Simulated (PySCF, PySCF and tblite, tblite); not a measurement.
# C4H6BNO2: conformers and averaged spectra

Which conformers does C4H6BNO2 (`N#C[C@@H]1CCOBO1`) populate, and what do their averaged NMR parameters look like?

Programs: PySCF 2.14.0 with density-fitted response routines of our own, and tblite 0.8.0. All values are computed, except where a source is named. Atoms count from 0 throughout.

### 1 The starting structure

14 atoms, charge 0, multiplicity 1; geometry from: UFF geometry.

Bonds of the start (Å): B6–H13 1.18, B6–O7 1.47, C1–C2 1.47, C2–C3 1.56, C2–H8 1.12, C2–O7 1.42, C3–C4 1.55, C3–H10 1.12, C3–H9 1.10, C4–H11 1.11, C4–H12 1.11, C4–O5 1.42, N0–C1 1.15, O5–B6 1.48.

### 2 GFN2-xTB relaxation, conformer 1

What the job is given:

```
{"job": {"xc": "GFN2-xTB", "basis": "xTB", "kind": "relax"}, "charge": 0, "multiplicity": 1}
N     -3.063000     0.202000     1.365700
C     -2.055400     0.423200     0.855700
C     -0.745400     0.686800     0.233100
C     -0.379800    -0.462900    -0.754400
C      0.935600    -1.155100    -0.297900
O      2.010600    -0.260700    -0.066700
B      1.537000     0.958900     0.621900
O      0.211200     0.899400     1.258200
H     -0.875100     1.629300    -0.352000
H     -0.237500    -0.053800    -1.761700
H     -1.183400    -1.241500    -0.819100
H      1.240900    -1.871100    -1.096100
H      0.742800    -1.753000     0.622500
H      1.860700     1.998000     0.168600
```

Command:

```sh
> OMP_NUM_THREADS=1 python ens_run.py task.json out
```

One launch serves the whole session.

The program printed:

```text
step      E/eV     max force
  0    -650.52809    3.458
  1    -650.83475    2.738
  2    -650.43162    7.690
  3    -651.03795    0.992
  4    -651.08638    0.920
  5    -651.17169    0.898
  6    -651.22286    0.747
  7    -651.29155    0.806
  8    -651.33970    0.850
  9    -651.41766    0.797
 10    -651.47879    0.749
 11    -651.53940    0.564
 12    -651.58640    0.572
 13    -651.63016    0.827
 14    -651.67269    0.709
 15    -651.70838    0.411
 16    -651.73627    0.390
 17    -651.75583    0.389
 18    -651.76519    0.498
 19    -651.77798    0.312
 20    -651.78801    0.273
 21    -651.80658    0.412
 22    -651.81943    0.389
 23    -651.83478    0.320
 24    -651.84615    0.314
 25    -651.85993    0.515
 26    -651.87639    0.634
 27    -651.89324    0.547
 28    -651.90766    0.457
 29    -651.91468    0.957
 30    -651.92576    0.310
 31    -651.93264    0.220
 32    -651.94464    0.265
 33    -651.95167    0.502
 34    -651.96170    0.517
 35    -651.96805    0.299
 36    -651.97486    0.253
 37    -651.98360    0.518
 38    -651.98911    0.315
 39    -651.99788    0.249
 40    -652.00278    0.388
 41    -652.00941    0.219
 42    -652.01512    0.261
 43    -652.02208    0.244
 44    -652.02802    0.194
 45    -652.03292    0.216
 46    -652.03729    0.203
 47    -652.04143    0.180
 48    -652.04476    0.132
 49    -652.04722    0.134
 50    -652.04918    0.137
 51    -652.05110    0.136
 52    -652.05303    0.175
 53    -652.05485    0.187
 54    -652.05653    0.181
 55    -652.05824    0.132
 56    -652.06006    0.096
 57    -652.06177    0.096
 58    -652.06316    0.090
 59    -652.06450    0.092
 60    -652.06611    0.102
 61    -652.06780    0.112
 62    -652.06893    0.084
 63    -652.06954    0.055
 64    -652.06991    0.060
 65    -652.07049    0.059
 66    -652.07111    0.081
 67    -652.07157    0.061
 68    -652.07182    0.042
 69    -652.07201    0.050
 70    -652.07225    0.055
 71    -652.07251    0.051
 72    -652.07268    0.030
 73    -652.07268    0.030
 74    -652.07272    0.071
 75    -652.07279    0.036
 76    -652.07283    0.014
 77    -652.07286    0.014
 78    -652.07288    0.015
 79    -652.07292    0.021
 80    -652.07297    0.017
 81    -652.07301    0.012
 82    -652.07303    0.011
 83    -652.07305    0.012
 84    -652.07306    0.010
 85    -652.07308    0.009
 86    -652.07309    0.010
 87    -652.07310    0.011
 88    -652.07311    0.008
 89    -652.07312    0.006
 90    -652.07312    0.004
 91    -652.07312    0.005
 92    -652.07313    0.005
 93    -652.07313    0.005
 94    -652.07314    0.005
 95    -652.07314    0.005
 96    -652.07315    0.007
 97    -652.07315    0.007
 98    -652.07316    0.006
 99    -652.07316    0.006
100    -652.07317    0.006
101    -652.07317    0.005
102    -652.07317    0.004
103    -652.07318    0.004
```

Gain 1.545 eV; displacement 0.61 Å root mean square.

**GFN2-xTB relaxation, conformer 2**

What the job is given:

```
{"job": {"xc": "GFN2-xTB", "basis": "xTB", "kind": "relax"}, "charge": 0, "multiplicity": 1}
N      2.870400    -1.568300    -0.206700
C      1.874100    -1.144400     0.231400
C      0.638300    -0.622300     0.813000
C     -0.529300    -0.672900    -0.243200
C     -1.500800     0.499600    -0.001000
O     -0.905000     1.792700    -0.013500
B      0.509700     1.730600     0.422100
O      0.869400     0.669100     1.388000
H      0.353500    -1.297800     1.646600
H     -1.080600    -1.645000    -0.141900
H     -0.133300    -0.608300    -1.273600
H     -2.029300     0.351400     0.962300
H     -2.280600     0.476300    -0.792400
H      1.342800     2.038800    -0.358500
```

The program printed:

```text
step      E/eV     max force
  0    -650.38940    3.333
  1    -650.48427   10.203
  2    -650.88936    1.951
  3    -650.99404    1.137
  4    -651.10156    1.114
  5    -651.21023    1.143
  6    -651.32084    0.839
  7    -651.40540    1.075
  8    -651.49768    0.992
  9    -651.58682    0.704
 10    -651.63747    0.566
 11    -651.68434    0.518
 12    -651.72278    0.447
 13    -651.75741    0.430
 14    -651.78556    0.430
 15    -651.81213    0.390
 16    -651.83379    0.330
 17    -651.84812    0.317
 18    -651.85896    0.350
 19    -651.86946    0.381
 20    -651.88325    0.316
 21    -651.90658    0.388
 22    -651.91777    0.346
 23    -651.92896    0.275
 24    -651.93745    0.228
 25    -651.94609    0.257
 26    -651.95410    0.289
 27    -651.96091    0.214
 28    -651.96604    0.297
 29    -651.96939    0.559
 30    -651.97432    0.220
 31    -651.98030    0.214
 32    -651.98720    0.209
 33    -651.99194    0.210
 34    -651.99627    0.191
 35    -652.00081    0.174
 36    -652.00514    0.169
 37    -652.00836    0.137
 38    -652.01078    0.136
 39    -652.01330    0.121
 40    -652.01599    0.147
 41    -652.01823    0.129
 42    -652.01975    0.117
 43    -652.02094    0.086
 44    -652.02223    0.089
 45    -652.02370    0.113
 46    -652.02493    0.094
 47    -652.02591    0.092
 48    -652.02672    0.077
 49    -652.02740    0.061
 50    -652.02792    0.077
 51    -652.02836    0.055
 52    -652.02887    0.064
 53    -652.02958    0.082
 54    -652.03046    0.096
 55    -652.03137    0.119
 56    -652.03223    0.095
 57    -652.03314    0.093
 58    -652.03410    0.081
 59    -652.03501    0.106
 60    -652.03571    0.118
 61    -652.03617    0.088
 62    -652.03649    0.072
 63    -652.03674    0.048
 64    -652.03689    0.028
 65    -652.03689    0.028
 66    -652.03694    0.044
 67    -652.03695    0.114
 68    -652.03703    0.014
 69    -652.03704    0.011
 70    -652.03706    0.007
 71    -652.03706    0.008
 72    -652.03708    0.011
 73    -652.03708    0.009
 74    -652.03709    0.005
 75    -652.03709    0.007
 76    -652.03710    0.006
 77    -652.03710    0.006
 78    -652.03711    0.006
 79    -652.03711    0.005
 80    -652.03711    0.004
 81    -652.03711    0.004
```

Relaxing gained 1.648 eV and moved the atoms by 0.47 Å on average (rms).

### 3 Shieldings, conformer 1: wB97X-D/pcSseg-1 in dimethylsulfoxide

What the job is given:

```
{"job": {"xc": "wB97X-D", "basis": "pcSseg-1", "solvent": "dimethylsulfoxide", "kind": "nmr", "pop": true}, "charge": 0, "multiplicity": 1}
N     -2.170431    -0.200024     1.957435
C     -1.616220     0.230580     1.056072
C     -0.880892     0.757765    -0.084323
C     -0.380331    -0.405892    -0.957520
C      0.704497    -1.157611    -0.185250
O      1.709935    -0.281961     0.283120
B      1.419862     1.008248     0.533156
O      0.192626     1.563486     0.364884
H     -1.558821     1.410787    -0.655138
H      0.047753     0.011906    -1.871251
H     -1.202083    -1.074122    -1.214494
H      1.195250    -1.896607    -0.827079
H      0.263155    -1.676850     0.675482
H      2.275024     1.709821     0.902738
```

The program printed:

```text
coarse grid: 12384 points
cycle   1  E = -385.7508874481  dE =  1.595e+00  |g| = 9.409e-01  |ddm| = 3.331e+00
cycle   2  E = -385.6768363040  dE =  7.405e-02  |g| = 1.175e+00  |ddm| = 1.278e+00
cycle   3  E = -385.9218615721  dE = -2.450e-01  |g| = 1.060e-01  |ddm| = 6.960e-01
cycle   4  E = -385.9234033919  dE = -1.542e-03  |g| = 6.875e-02  |ddm| = 1.019e-01
cycle   5  E = -385.9243317792  dE = -9.284e-04  |g| = 1.028e-02  |ddm| = 4.731e-02
cycle   6  E = -385.9243551571  dE = -2.338e-05  |g| = 2.662e-03  |ddm| = 1.201e-02
cycle   7  E = -385.9243571356  dE = -1.979e-06  |g| = 5.741e-04  |ddm| = 3.691e-03
final grid: 121680 points
cycle   8  E = -385.9909116946  dE = -2.205e-04  |g| = 5.013e-03  |ddm| = 4.304e-02
cycle   9  E = -385.9909149900  dE = -3.295e-06  |g| = 3.956e-03  |ddm| = 8.562e-03
cycle  10  E = -385.9909178184  dE = -2.828e-06  |g| = 1.435e-03  |ddm| = 2.913e-03
cycle  11  E = -385.9909181889  dE = -3.705e-07  |g| = 5.030e-04  |ddm| = 1.298e-03
cycle  12  E = -385.9909182510  dE = -6.204e-08  |g| = 9.196e-05  |ddm| = 4.595e-04
cycle  13  E = -385.9909182530  dE = -2.020e-09  |g| = 3.941e-05  |ddm| = 1.226e-04
cycle  14  E = -385.9909182534  dE = -3.628e-10  |g| = 1.303e-05  |ddm| = 4.989e-05
converged SCF energy = -385.9909182534

GIAO shielding tensors (ppm)
atom      isotropic    diamagn.    paramagn.     s11        s22        s33       span
  0 N      -19.711     341.979    -361.691   -173.654   -166.850    281.370    455.024
  1 C       58.306     263.039    -204.733    -62.191    -58.133    295.243    357.434
  2 C      126.699     246.336    -119.637    110.789    116.006    153.302     42.513
  3 C      152.231     251.398     -99.167    141.886    154.304    160.503     18.617
  4 C      125.297     246.052    -120.755    103.989    109.850    162.052     58.063
  5 O      212.747     395.079    -182.332     83.142    204.656    350.443    267.301
  6 B       77.825     197.260    -119.435     61.172     74.342     97.961     36.789
  7 O      211.317     394.992    -183.675     94.869    197.013    342.068    247.199
  8 H       26.539      27.319      -0.779     23.539     24.432     31.647      8.108
  9 H       29.213      30.714      -1.500     25.135     27.189     35.315     10.180
 10 H       29.576      30.346      -0.769     25.771     27.231     35.727      9.955
 11 H       27.307      28.546      -1.240     22.704     26.447     32.769     10.066
 12 H       27.112      30.796      -3.683     23.898     25.734     31.706      7.808
 13 H       28.019      30.212      -2.193     24.572     27.180     32.304      7.732
```

Run time: 65 s. Hardware: 1 thread of AMD EPYC, shared host; peak memory 0.86 GiB.

Key values: HOMO -10.82 eV, LUMO 2.02 eV; dipole 5.22 D.

### 4 Single-point energy, conformer 1: PBE0/def2-SVP in dimethylsulfoxide

Changed since step 3:

```diff
@@ -1,2 +1,2 @@
-{"job": {"xc": "wB97X-D", "basis": "pcSseg-1", "solvent": "dimethylsulfoxide", "kind": "nmr", "pop": true}, "charge": 0, "multiplicity": 1}
+{"job": {"xc": "PBE0", "basis": "def2-SVP", "solvent": "dimethylsulfoxide", "kind": "sp"}, "charge": 0, "multiplicity": 1}
 N     -2.170431    -0.200024     1.957435
```

The program printed:

```text
coarse grid: 12384 points
cycle   1  E = -385.2435928547  dE =  1.273e+00  |g| = 7.953e-01  |ddm| = 4.207e+00
cycle   2  E = -385.0521995221  dE =  1.914e-01  |g| = 1.262e+00  |ddm| = 1.823e+00
cycle   3  E = -385.3584954928  dE = -3.063e-01  |g| = 1.903e-01  |ddm| = 1.146e+00
cycle   4  E = -385.3654405653  dE = -6.945e-03  |g| = 7.143e-02  |ddm| = 1.784e-01
cycle   5  E = -385.3664551039  dE = -1.015e-03  |g| = 1.244e-02  |ddm| = 5.896e-02
cycle   6  E = -385.3664875359  dE = -3.243e-05  |g| = 3.719e-03  |ddm| = 1.488e-02
cycle   7  E = -385.3664906885  dE = -3.153e-06  |g| = 4.938e-04  |ddm| = 3.938e-03
final grid: 121680 points
cycle   8  E = -385.4318663819  dE = -3.294e-05  |g| = 1.021e-02  |ddm| = 4.214e-02
cycle   9  E = -385.4318484141  dE =  1.797e-05  |g| = 1.429e-02  |ddm| = 2.137e-02
cycle  10  E = -385.4318872731  dE = -3.886e-05  |g| = 7.776e-04  |ddm| = 1.245e-02
cycle  11  E = -385.4318874094  dE = -1.364e-07  |g| = 1.897e-04  |ddm| = 1.020e-03
cycle  12  E = -385.4318874158  dE = -6.338e-09  |g| = 8.071e-05  |ddm| = 2.440e-04
cycle  13  E = -385.4318874168  dE = -1.015e-09  |g| = 4.785e-05  |ddm| = 9.354e-05
cycle  14  E = -385.4318874173  dE = -4.882e-10  |g| = 6.871e-06  |ddm| = 4.342e-05
converged SCF energy = -385.4318874173
```

Wall time 22 s (1 thread of AMD EPYC, shared host); peak memory 0.6 GiB.

This run: HOMO -8.77 eV, LUMO 0.33 eV; dipole 4.96 D.

### 5 Shieldings, conformer 2: wB97X-D/pcSseg-1 in dimethylsulfoxide

What the job is given:

```
{"job": {"xc": "wB97X-D", "basis": "pcSseg-1", "solvent": "dimethylsulfoxide", "kind": "nmr", "pop": false}, "charge": 0, "multiplicity": 1}
N      2.569863    -2.252185    -0.019811
C      1.762742    -1.508055     0.294422
C      0.715340    -0.570147     0.670364
C     -0.471511    -0.704629    -0.298625
C     -1.478196     0.402485     0.012683
O     -0.863239     1.674278     0.027272
B      0.444155     1.786092     0.334896
O      1.243331     0.743350     0.662898
H      0.396057    -0.815195     1.697713
H     -0.933281    -1.687187    -0.204014
H     -0.102388    -0.577975    -1.319263
H     -1.946324     0.229293     0.990643
H     -2.264108     0.431843    -0.749066
H      0.926882     2.847558     0.332608
```

The program printed:

```text
coarse grid: 12384 points
cycle   1  E = -385.7534015633  dE =  1.589e+00  |g| = 9.350e-01  |ddm| = 3.368e+00
cycle   2  E = -385.6859964066  dE =  6.741e-02  |g| = 1.156e+00  |ddm| = 1.253e+00
cycle   3  E = -385.9230766668  dE = -2.371e-01  |g| = 1.036e-01  |ddm| = 6.818e-01
cycle   4  E = -385.9245323109  dE = -1.456e-03  |g| = 6.795e-02  |ddm| = 1.019e-01
cycle   5  E = -385.9254393581  dE = -9.070e-04  |g| = 1.050e-02  |ddm| = 4.889e-02
cycle   6  E = -385.9254633104  dE = -2.395e-05  |g| = 2.777e-03  |ddm| = 1.202e-02
cycle   7  E = -385.9254654126  dE = -2.102e-06  |g| = 5.578e-04  |ddm| = 3.702e-03
final grid: 121680 points
cycle   8  E = -385.9911942880  dE = -1.779e-04  |g| = 5.202e-03  |ddm| = 4.467e-02
cycle   9  E = -385.9911953093  dE = -1.021e-06  |g| = 5.360e-03  |ddm| = 8.711e-03
cycle  10  E = -385.9912006705  dE = -5.361e-06  |g| = 1.147e-03  |ddm| = 3.519e-03
cycle  11  E = -385.9912009220  dE = -2.515e-07  |g| = 4.512e-04  |ddm| = 1.186e-03
cycle  12  E = -385.9912009715  dE = -4.951e-08  |g| = 1.061e-04  |ddm| = 4.413e-04
cycle  13  E = -385.9912009737  dE = -2.221e-09  |g| = 3.364e-05  |ddm| = 1.032e-04
cycle  14  E = -385.9912009740  dE = -3.130e-10  |g| = 1.156e-05  |ddm| = 5.067e-05
converged SCF energy = -385.9912009740

GIAO shielding tensors (ppm)
atom      isotropic    diamagn.    paramagn.     s11        s22        s33       span
  0 N      -17.903     342.009    -359.912   -176.892   -159.211    282.395    459.286
  1 C       58.768     260.669    -201.900    -63.180    -56.418    295.903    359.083
  2 C      125.805     245.642    -119.837    110.167    113.494    153.754     43.586
  3 C      151.087     252.872    -101.785    142.881    152.054    158.327     15.445
  4 C      123.339     244.152    -120.814    103.841    108.560    157.615     53.774
  5 O      215.114     394.624    -179.510     86.575    207.067    351.699    265.125
  6 B       78.309     196.833    -118.524     62.328     75.480     97.120     34.792
  7 O      213.460     394.139    -180.679    102.421    215.453    322.506    220.084
  8 H       26.567      27.935      -1.368     23.345     25.121     31.236      7.891
  9 H       29.413      30.556      -1.143     25.519     27.452     35.269      9.750
 10 H       29.385      32.056      -2.671     25.382     28.869     33.903      8.521
 11 H       27.344      29.039      -1.694     23.052     26.229     32.753      9.700
 12 H       27.342      28.291      -0.950     22.709     26.595     32.722     10.013
 13 H       28.030      30.051      -2.021     24.550     27.269     32.270      7.719
```

Run time: 65 s. Hardware: 1 thread of AMD EPYC, shared host; peak memory 0.82 GiB.

In short: HOMO -10.76 eV, LUMO 1.98 eV; dipole 5.41 D.

### 6 Single-point energy, conformer 2: PBE0/def2-SVP in dimethylsulfoxide

Changed since step 5:

```diff
@@ -1,2 +1,2 @@
-{"job": {"xc": "wB97X-D", "basis": "pcSseg-1", "solvent": "dimethylsulfoxide", "kind": "nmr", "pop": false}, "charge": 0, "multiplicity": 1}
+{"job": {"xc": "PBE0", "basis": "def2-SVP", "solvent": "dimethylsulfoxide", "kind": "sp"}, "charge": 0, "multiplicity": 1}
 N      2.569863    -2.252185    -0.019811
```

The program printed:

```text
coarse grid: 12384 points
cycle   1  E = -385.2450761468  dE =  1.270e+00  |g| = 7.927e-01  |ddm| = 4.211e+00
cycle   2  E = -385.0598445556  dE =  1.852e-01  |g| = 1.247e+00  |ddm| = 1.778e+00
cycle   3  E = -385.3598019412  dE = -3.000e-01  |g| = 1.863e-01  |ddm| = 1.111e+00
cycle   4  E = -385.3664179521  dE = -6.616e-03  |g| = 7.115e-02  |ddm| = 1.785e-01
cycle   5  E = -385.3674271542  dE = -1.009e-03  |g| = 1.231e-02  |ddm| = 5.744e-02
cycle   6  E = -385.3674588186  dE = -3.166e-05  |g| = 3.671e-03  |ddm| = 1.448e-02
cycle   7  E = -385.3674619056  dE = -3.087e-06  |g| = 4.712e-04  |ddm| = 3.688e-03
final grid: 121680 points
cycle   8  E = -385.4322952890  dE = -3.189e-05  |g| = 9.886e-03  |ddm| = 3.461e-02
cycle   9  E = -385.4322788759  dE =  1.641e-05  |g| = 1.377e-02  |ddm| = 2.002e-02
cycle  10  E = -385.4323149644  dE = -3.609e-05  |g| = 7.648e-04  |ddm| = 1.159e-02
cycle  11  E = -385.4323150992  dE = -1.348e-07  |g| = 1.851e-04  |ddm| = 9.571e-04
cycle  12  E = -385.4323151052  dE = -5.968e-09  |g| = 9.221e-05  |ddm| = 2.448e-04
cycle  13  E = -385.4323151066  dE = -1.433e-09  |g| = 4.564e-05  |ddm| = 9.457e-05
cycle  14  E = -385.4323151070  dE = -4.576e-10  |g| = 6.484e-06  |ddm| = 3.781e-05
converged SCF energy = -385.4323151070
```

Wall time 24 s (1 thread of AMD EPYC, shared host); peak memory 0.6 GiB.

This run: HOMO -8.72 eV, LUMO 0.30 eV; dipole 5.16 D.

[end of part 1 of 2]
